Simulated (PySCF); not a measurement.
**Solver options tried on Fr2⁻**

Do solver options change the result for Fr2⁻, or only the number of cycles?

Program: PySCF 2.14.0. Level of theory: each script names its method and basis. These are calculated values, not measurements.

11 further runs of the same task are left out: 11 that didn't finish.

## 1. The system as given

Fr2⁻: 2 atoms, charge -1, spin multiplicity 2.


## 2. The run that the others are compared with

File input.py:

```python
from pyscf import gto, scf, mp

mol = gto.M(
    atom='Fr 0 0 0; Fr 0 0 4.284',
    basis='crenbl',
    ecp={'Fr': 'crenbl'},
    charge=-1,
    spin=1,
    symmetry=True,
    verbose=4,
)
mf = scf.UHF(mol)
mf.kernel()
mp.MP2(mf).kernel()
mf.dip_moment()
print('orbital energies (hartree):', [e[max(0, n-3):n+3].round(4) for e, n in zip(mf.mo_energy, mol.nelec)])
```

Launch:

```console
> OMP_NUM_THREADS=1 python input.py
```

Its log is not repeated here.

It gives: E(SCF) = -37.875012 Eh, 13 cycles, E(MP2) − E(SCF) = -0.26362 Eh, ⟨S²⟩ = 1.017.

The bond length is a typed value, not an optimised one. The dipole of an ion depends on the origin.

## 3. Level shift 0.1 hartree

Variant 1 changes level shift: none → 0.1 hartree.

input.py: that of step 2 with these lines changed.

```diff
@@ -12,2 +12,3 @@
 mf = scf.UHF(mol)
+mf.level_shift = 0.1
 mf.kernel()
```

Launch:

```console
> OMP_NUM_THREADS=1 python input.py
```

Standard output:

```text
[lines on the frontier levels of each cycle are left out]
PySCF version 2.14.0

[INPUT] verbose = 4
[INPUT] num. atoms = 2
[INPUT] num. electrons = 19
[INPUT] charge = -1
[INPUT] spin (= nelec alpha-beta = 2S) = 1
[INPUT] symmetry True subgroup None
[INPUT] Mole.unit = angstrom
[INPUT] Symbol           X                Y                Z      unit          X                Y                Z       unit  Magmom
[INPUT]  1 Fr     0.000000000000   0.000000000000   0.000000000000 AA    0.000000000000   0.000000000000   0.000000000000 Bohr   0.0
[INPUT]  2 Fr     0.000000000000   0.000000000000   4.284000000000 AA    0.000000000000   0.000000000000   8.095586717637 Bohr   0.0

nuclear repulsion = 10.0054514669748
point group symmetry = Dooh
symmetry origin: [0.         0.         4.04779336]
symmetry axis x: [1. 0. 0.]
symmetry axis y: [0. 1. 0.]
symmetry axis z: [0. 0. 1.]
num. orbitals of irrep A1g = 14
num. orbitals of irrep E1gx = 9
num. orbitals of irrep E1gy = 9
num. orbitals of irrep A1u = 14
num. orbitals of irrep E1uy = 9
num. orbitals of irrep E1ux = 9
num. orbitals of irrep E2gx = 4
num. orbitals of irrep E2gy = 4
num. orbitals of irrep E2uy = 4
num. orbitals of irrep E2ux = 4
number of shells = 28
number of NR pGTOs = 80
number of NR cGTOs = 80
basis = crenbl
ecp = {'Fr': 'crenbl'}

******** <class 'pyscf.scf.uhf_symm.SymAdaptedUHF'> ********
method = SymAdaptedUHF
initial guess = minao
damping factor = 0
level_shift factor = 0.1
DIIS = <class 'pyscf.scf.diis.CDIIS'>
diis_start_cycle = 1
diis_space = 8
diis_damp = 0
SCF conv_tol = 1e-09
SCF conv_tol_grad = None
SCF max_cycles = 50
direct_scf = True
direct_scf_tol = 1e-13
number electrons alpha = 10  beta = 9
Freeze 0 electrons in irreps []
    19 free electrons in irreps A1g E1gx E1gy A1u E1uy E1ux E2gx E2gy E2uy E2ux
Set gradient conv threshold to 3.16228e-05
init E= -21.7826493035507

cycle= 1 E= -37.7953998211921  delta_E=  -16  |g|= 0.591  |ddm|= 50.5
cycle= 2 E= -37.8642647117929  delta_E= -0.0689  |g|= 0.063  |ddm|= 8.82
cycle= 3 E= -37.8693363270072  delta_E= -0.00507  |g|= 0.0206  |ddm|= 2.28
cycle= 4 E= -37.8712144264387  delta_E= -0.00188  |g|= 0.0141  |ddm|= 1.03
cycle= 5 E= -37.8727165240234  delta_E= -0.0015  |g|= 0.00984  |ddm|= 0.957
cycle= 6 E= -37.8738735973408  delta_E= -0.00116  |g|= 0.00673  |ddm|= 0.768
cycle= 7 E= -37.8745855676013  delta_E= -0.000712  |g|= 0.00428  |ddm|= 0.387
cycle= 8 E= -37.8749111787846  delta_E= -0.000326  |g|= 0.00235  |ddm|= 0.221
cycle= 9 E= -37.8749830096856  delta_E= -7.18e-05  |g|= 0.00135  |ddm|= 0.105
cycle= 10 E= -37.8750062580975  delta_E= -2.32e-05  |g|= 0.000626  |ddm|= 0.0828
cycle= 11 E= -37.8750107681718  delta_E= -4.51e-06  |g|= 0.000317  |ddm|= 0.0397
cycle= 12 E= -37.8750118401241  delta_E= -1.07e-06  |g|= 0.000152  |ddm|= 0.0226
cycle= 13 E= -37.875012079731  delta_E= -2.4e-07  |g|= 6.95e-05  |ddm|= 0.0103
cycle= 14 E= -37.8750121311436  delta_E= -5.14e-08  |g|= 4.03e-05  |ddm|= 0.00491
cycle= 15 E= -37.8750121502392  delta_E= -1.91e-08  |g|= 2e-05  |ddm|= 0.00342
cycle= 16 E= -37.8750121549527  delta_E= -4.71e-09  |g|= 1.01e-05  |ddm|= 0.00188
cycle= 17 E= -37.8750121560767  delta_E= -1.12e-09  |g|= 5.06e-06  |ddm|= 0.00114
cycle= 18 E= -37.8750121562754  delta_E= -1.99e-10  |g|= 2.34e-06  |ddm|= 0.000522
Extra cycle  E= -37.8750121562981  delta_E= -2.28e-11  |g|= 1.33e-06  |ddm|= 0.00016
converged SCF energy = -37.8750121562981  <S^2> = 1.0167036  2S+1 = 2.2509586

******** <class 'pyscf.mp.ump2.UMP2'> ********
nocc = (np.int64(10), np.int64(9)), nmo = (80, 80)
E(UMP2) = -38.1386324480409  E_corr = -0.263620291742729
E(SCS-UMP2) = -38.126553129081  E_corr = -0.251540972782819
E_corr(same-spin) = -0.0747731276636033
E_corr(oppo-spin) = -0.188847164079126

WARN: System has nonzero charge -1; the dipole moment is origin-dependent.
Location of origin: [0. 0. 0.]

Dipole moment(X, Y, Z, Debye):  0.00000,  0.00000, -10.28846
orbital energies (hartree): [array([-0.5013, -0.0369, -0.0137,  0.1127,  0.1127,  0.1218]), array([-0.5083, -0.5011, -0.0269,  0.1141,  0.1141,  0.1158])]
```

It took 2.7 s on 1 thread of Arm Neoverse V1, shared host.

Outcome: E(SCF) = -37.875012 Eh (no change), 18 cycles, E(MP2) − E(SCF) = -0.26362 Eh, ⟨S²⟩ = 1.017.

## 4. Second-order solver on

Variant 2 changes second-order solver: off → on.

input.py: that of step 2 with these lines changed.

```diff
@@ -12,2 +12,3 @@
 mf = scf.UHF(mol)
+mf = mf.newton()
 mf.kernel()
```

Launch:

```console
> OMP_NUM_THREADS=1 python input.py
```

Standard output:

```text
[lines on the frontier levels of each cycle are left out]
PySCF version 2.14.0

[INPUT] verbose = 4
[INPUT] num. atoms = 2
[INPUT] num. electrons = 19
[INPUT] charge = -1
[INPUT] spin (= nelec alpha-beta = 2S) = 1
[INPUT] symmetry True subgroup None
[INPUT] Mole.unit = angstrom
[INPUT] Symbol           X                Y                Z      unit          X                Y                Z       unit  Magmom
[INPUT]  1 Fr     0.000000000000   0.000000000000   0.000000000000 AA    0.000000000000   0.000000000000   0.000000000000 Bohr   0.0
[INPUT]  2 Fr     0.000000000000   0.000000000000   4.284000000000 AA    0.000000000000   0.000000000000   8.095586717637 Bohr   0.0

nuclear repulsion = 10.0054514669748
point group symmetry = Dooh
symmetry origin: [0.         0.         4.04779336]
symmetry axis x: [1. 0. 0.]
symmetry axis y: [0. 1. 0.]
symmetry axis z: [0. 0. 1.]
num. orbitals of irrep A1g = 14
num. orbitals of irrep E1gx = 9
num. orbitals of irrep E1gy = 9
num. orbitals of irrep A1u = 14
num. orbitals of irrep E1uy = 9
num. orbitals of irrep E1ux = 9
num. orbitals of irrep E2gx = 4
num. orbitals of irrep E2gy = 4
num. orbitals of irrep E2uy = 4
num. orbitals of irrep E2ux = 4
number of shells = 28
number of NR pGTOs = 80
number of NR cGTOs = 80
basis = crenbl
ecp = {'Fr': 'crenbl'}
Freeze 0 electrons in irreps []
    19 free electrons in irreps A1g E1gx E1gy A1u E1uy E1ux E2gx E2gy E2uy E2ux

******** <class 'pyscf.soscf.newton_ah.SecondOrderSymAdaptedUHF'> ********
method = SecondOrderSymAdaptedUHF
initial guess = minao
damping factor = 0
level_shift factor = 0
DIIS = <class 'pyscf.scf.diis.CDIIS'>
diis_start_cycle = 1
diis_space = 8
diis_damp = 0
SCF conv_tol = 1e-09
SCF conv_tol_grad = None
SCF max_cycles = 50
direct_scf = True
direct_scf_tol = 1e-13
number electrons alpha = 10  beta = 9
******** <class 'pyscf.scf.uhf_symm.SymAdaptedUHF'> Newton solver flags ********
SCF tol = 1e-09
conv_tol_grad = None
max. SCF cycles = 50
direct_scf = True
direct_scf_tol = 1e-13
max_cycle_inner = 12
max_stepsize = 0.05
ah_start_tol = 1e+09
ah_level_shift = 0
ah_conv_tol = 1e-12
ah_lindep = 1e-14
ah_start_cycle = 1
ah_max_cycle = 40
ah_grad_trust_region = 2.5
kf_interval = 4
kf_trust_region = 5
canonicalization = True
Set conv_tol_grad to 3.16228e-05

Initial guess E= -37.7992155716946  |g|= 0.505501
macro= 0  E= -37.8747321998946  delta_E= -0.0755166  |g|= 0.0440031  4 KF 22 JK
macro= 1  E= -37.8750121562806  delta_E= -0.000279956  |g|= 0.000114611  3 KF 12 JK
macro= 2  E= -37.8750121562807  delta_E= -1.06581e-13  |g|= 9.2031e-06  1 KF 2 JK
Canonicalize SCF orbitals
macro X = 3  E=-37.8750121562807  |g|= 9.2031e-06  total 9 KF 40 JK
converged SCF energy = -37.8750121562807  <S^2> = 1.0167043  2S+1 = 2.2509591

******** <class 'pyscf.mp.ump2.UMP2'> ********
nocc = (np.int64(10), np.int64(9)), nmo = (80, 80)
E(UMP2) = -38.1386324280994  E_corr = -0.263620271818674
E(SCS-UMP2) = -38.1265531055695  E_corr = -0.251540949288793
E_corr(same-spin) = -0.074773127184942
E_corr(oppo-spin) = -0.188847144633732

WARN: System has nonzero charge -1; the dipole moment is origin-dependent.
Location of origin: [0. 0. 0.]

Dipole moment(X, Y, Z, Debye):  0.00000,  0.00000, -10.28846
orbital energies (hartree): [array([-0.5014, -0.0369, -0.0137,  0.1127,  0.1127,  0.1218]), array([-0.5083, -0.5011, -0.0269,  0.1141,  0.1141,  0.1158])]
```

Run time: 3.3 s. Hardware: 1 thread of Arm Neoverse V1, shared host.

This run: E(SCF) = -37.875012 Eh (no change), 3 macro-iterations, E(MP2) − E(SCF) = -0.26362 Eh, ⟨S²⟩ = 1.017.

## 5. Convergence threshold 1e-07 hartree

Variant 3 changes convergence threshold: default → 1e-07 hartree.

input.py: that of step 2 with these lines changed.

```diff
@@ -12,2 +12,3 @@
 mf = scf.UHF(mol)
+mf.conv_tol = 1e-07
 mf.kernel()
```

Launch:

```console
> OMP_NUM_THREADS=1 python input.py
```

Standard output:

```text
[lines on the frontier levels of each cycle are left out]
PySCF version 2.14.0

[INPUT] verbose = 4
[INPUT] num. atoms = 2
[INPUT] num. electrons = 19
[INPUT] charge = -1
[INPUT] spin (= nelec alpha-beta = 2S) = 1
[INPUT] symmetry True subgroup None
[INPUT] Mole.unit = angstrom
[INPUT] Symbol           X                Y                Z      unit          X                Y                Z       unit  Magmom
[INPUT]  1 Fr     0.000000000000   0.000000000000   0.000000000000 AA    0.000000000000   0.000000000000   0.000000000000 Bohr   0.0
[INPUT]  2 Fr     0.000000000000   0.000000000000   4.284000000000 AA    0.000000000000   0.000000000000   8.095586717637 Bohr   0.0

nuclear repulsion = 10.0054514669748
point group symmetry = Dooh
symmetry origin: [0.         0.         4.04779336]
symmetry axis x: [1. 0. 0.]
symmetry axis y: [0. 1. 0.]
symmetry axis z: [0. 0. 1.]
num. orbitals of irrep A1g = 14
num. orbitals of irrep E1gx = 9
num. orbitals of irrep E1gy = 9
num. orbitals of irrep A1u = 14
num. orbitals of irrep E1uy = 9
num. orbitals of irrep E1ux = 9
num. orbitals of irrep E2gx = 4
num. orbitals of irrep E2gy = 4
num. orbitals of irrep E2uy = 4
num. orbitals of irrep E2ux = 4
number of shells = 28
number of NR pGTOs = 80
number of NR cGTOs = 80
basis = crenbl
ecp = {'Fr': 'crenbl'}

******** <class 'pyscf.scf.uhf_symm.SymAdaptedUHF'> ********
method = SymAdaptedUHF
initial guess = minao
damping factor = 0
level_shift factor = 0
DIIS = <class 'pyscf.scf.diis.CDIIS'>
diis_start_cycle = 1
diis_space = 8
diis_damp = 0
SCF conv_tol = 1e-07
SCF conv_tol_grad = None
SCF max_cycles = 50
direct_scf = True
direct_scf_tol = 1e-13
number electrons alpha = 10  beta = 9
Freeze 0 electrons in irreps []
    19 free electrons in irreps A1g E1gx E1gy A1u E1uy E1ux E2gx E2gy E2uy E2ux
Set gradient conv threshold to 0.000316228
init E= -21.7826493035507

cycle= 1 E= -37.7992155716946  delta_E=  -16  |g|= 0.506  |ddm|= 49.8
cycle= 2 E= -37.8660027397659  delta_E= -0.0668  |g|= 0.0759  |ddm|= 9.97
cycle= 3 E= -37.8711641193649  delta_E= -0.00516  |g|= 0.0304  |ddm|= 1.69
cycle= 4 E= -37.872804343161  delta_E= -0.00164  |g|= 0.0106  |ddm|= 0.665
cycle= 5 E= -37.8740508672815  delta_E= -0.00125  |g|= 0.00653  |ddm|= 0.674
cycle= 6 E= -37.8748965121665  delta_E= -0.000846  |g|= 0.0025  |ddm|= 0.508
cycle= 7 E= -37.875007367275  delta_E= -0.000111  |g|= 0.000577  |ddm|= 0.279
cycle= 8 E= -37.8750118026557  delta_E= -4.44e-06  |g|= 0.000178  |ddm|= 0.0501
cycle= 9 E= -37.8750120905726  delta_E= -2.88e-07  |g|= 6.81e-05  |ddm|= 0.0152
cycle= 10 E= -37.8750121423946  delta_E= -5.18e-08  |g|= 3.24e-05  |ddm|= 0.00726
Extra cycle  E= -37.8750121490344  delta_E= -6.64e-09  |g|= 2.24e-05  |ddm|= 0.00177
converged SCF energy = -37.8750121490344  <S^2> = 1.0167379  2S+1 = 2.250989

******** <class 'pyscf.mp.ump2.UMP2'> ********
nocc = (np.int64(10), np.int64(9)), nmo = (80, 80)
E(UMP2) = -38.1386314251008  E_corr = -0.263619276066342
E(SCS-UMP2) = -38.1265519513316  E_corr = -0.251539802297201
E_corr(same-spin) = -0.0747730719027803
E_corr(oppo-spin) = -0.188846204163562

WARN: System has nonzero charge -1; the dipole moment is origin-dependent.
Location of origin: [0. 0. 0.]

Dipole moment(X, Y, Z, Debye):  0.00000,  0.00000, -10.28846
orbital energies (hartree): [array([-0.5013, -0.0368, -0.0137,  0.1127,  0.1127,  0.1218]), array([-0.5083, -0.5011, -0.0269,  0.1141,  0.1141,  0.1158])]
```

Run time: 2.1 s. Hardware: 1 thread of Arm Neoverse V1, shared host.

Outcome: E(SCF) = -37.875012 Eh (no change), 10 cycles, E(MP2) − E(SCF) = -0.26362 Eh, ⟨S²⟩ = 1.017.

## 6. Side by side

| run | E(SCF) (hartree) | from base (eV) | cycles | gap, α spin (eV) | after the SCF |
| --- | --- | --- | --- | --- | --- |
| base | -37.875012 | 0 | 13 | 3.44 | MP2 correlation -7.173 eV |
| level shift 0.1 hartree | -37.875012 | 0.0000 | 18 | 3.44 | MP2 correlation -7.173 eV |
| second-order solver on | -37.875012 | 0.0000 | 3 macro | 3.44 | MP2 correlation -7.173 eV |
| convergence threshold 1e-07 hartree | -37.875012 | 0.0000 | 10 | 3.44 | MP2 correlation -7.173 eV |

Wall time on 1 thread of Arm Neoverse V1, shared host, start-up included: base 2.5 s; level shift 0.1 hartree 2.7 s; second-order solver on 3.3 s; convergence threshold 1e-07 hartree 2.1 s.

Distance from each run's final energy (log10 hartree) by cycle:

| run | cycle 1 | cycle 2 | cycle 3 | cycle 5 | cycle 8 | cycle 12 |
| --- | --- | --- | --- | --- | --- | --- |
| base | -1.1 | -2.0 | -2.4 | -3.0 | -6.5 | -10.3 |
| level shift 0.1 hartree | -1.1 | -2.0 | -2.2 | -2.6 | -4.0 | -6.5 |
| second-order solver on | -3.6 | < -11 | < -11 | done | done | done |
| convergence threshold 1e-07 hartree | -1.1 | -2.0 | -2.4 | -3.0 | -6.5 | done |

No change of the SCF energy comes from level shift 0.1 hartree or second-order solver on or convergence threshold 1e-07 hartree. The base needs 13 cycles and the run with level shift 0.1 hartree needs 18.
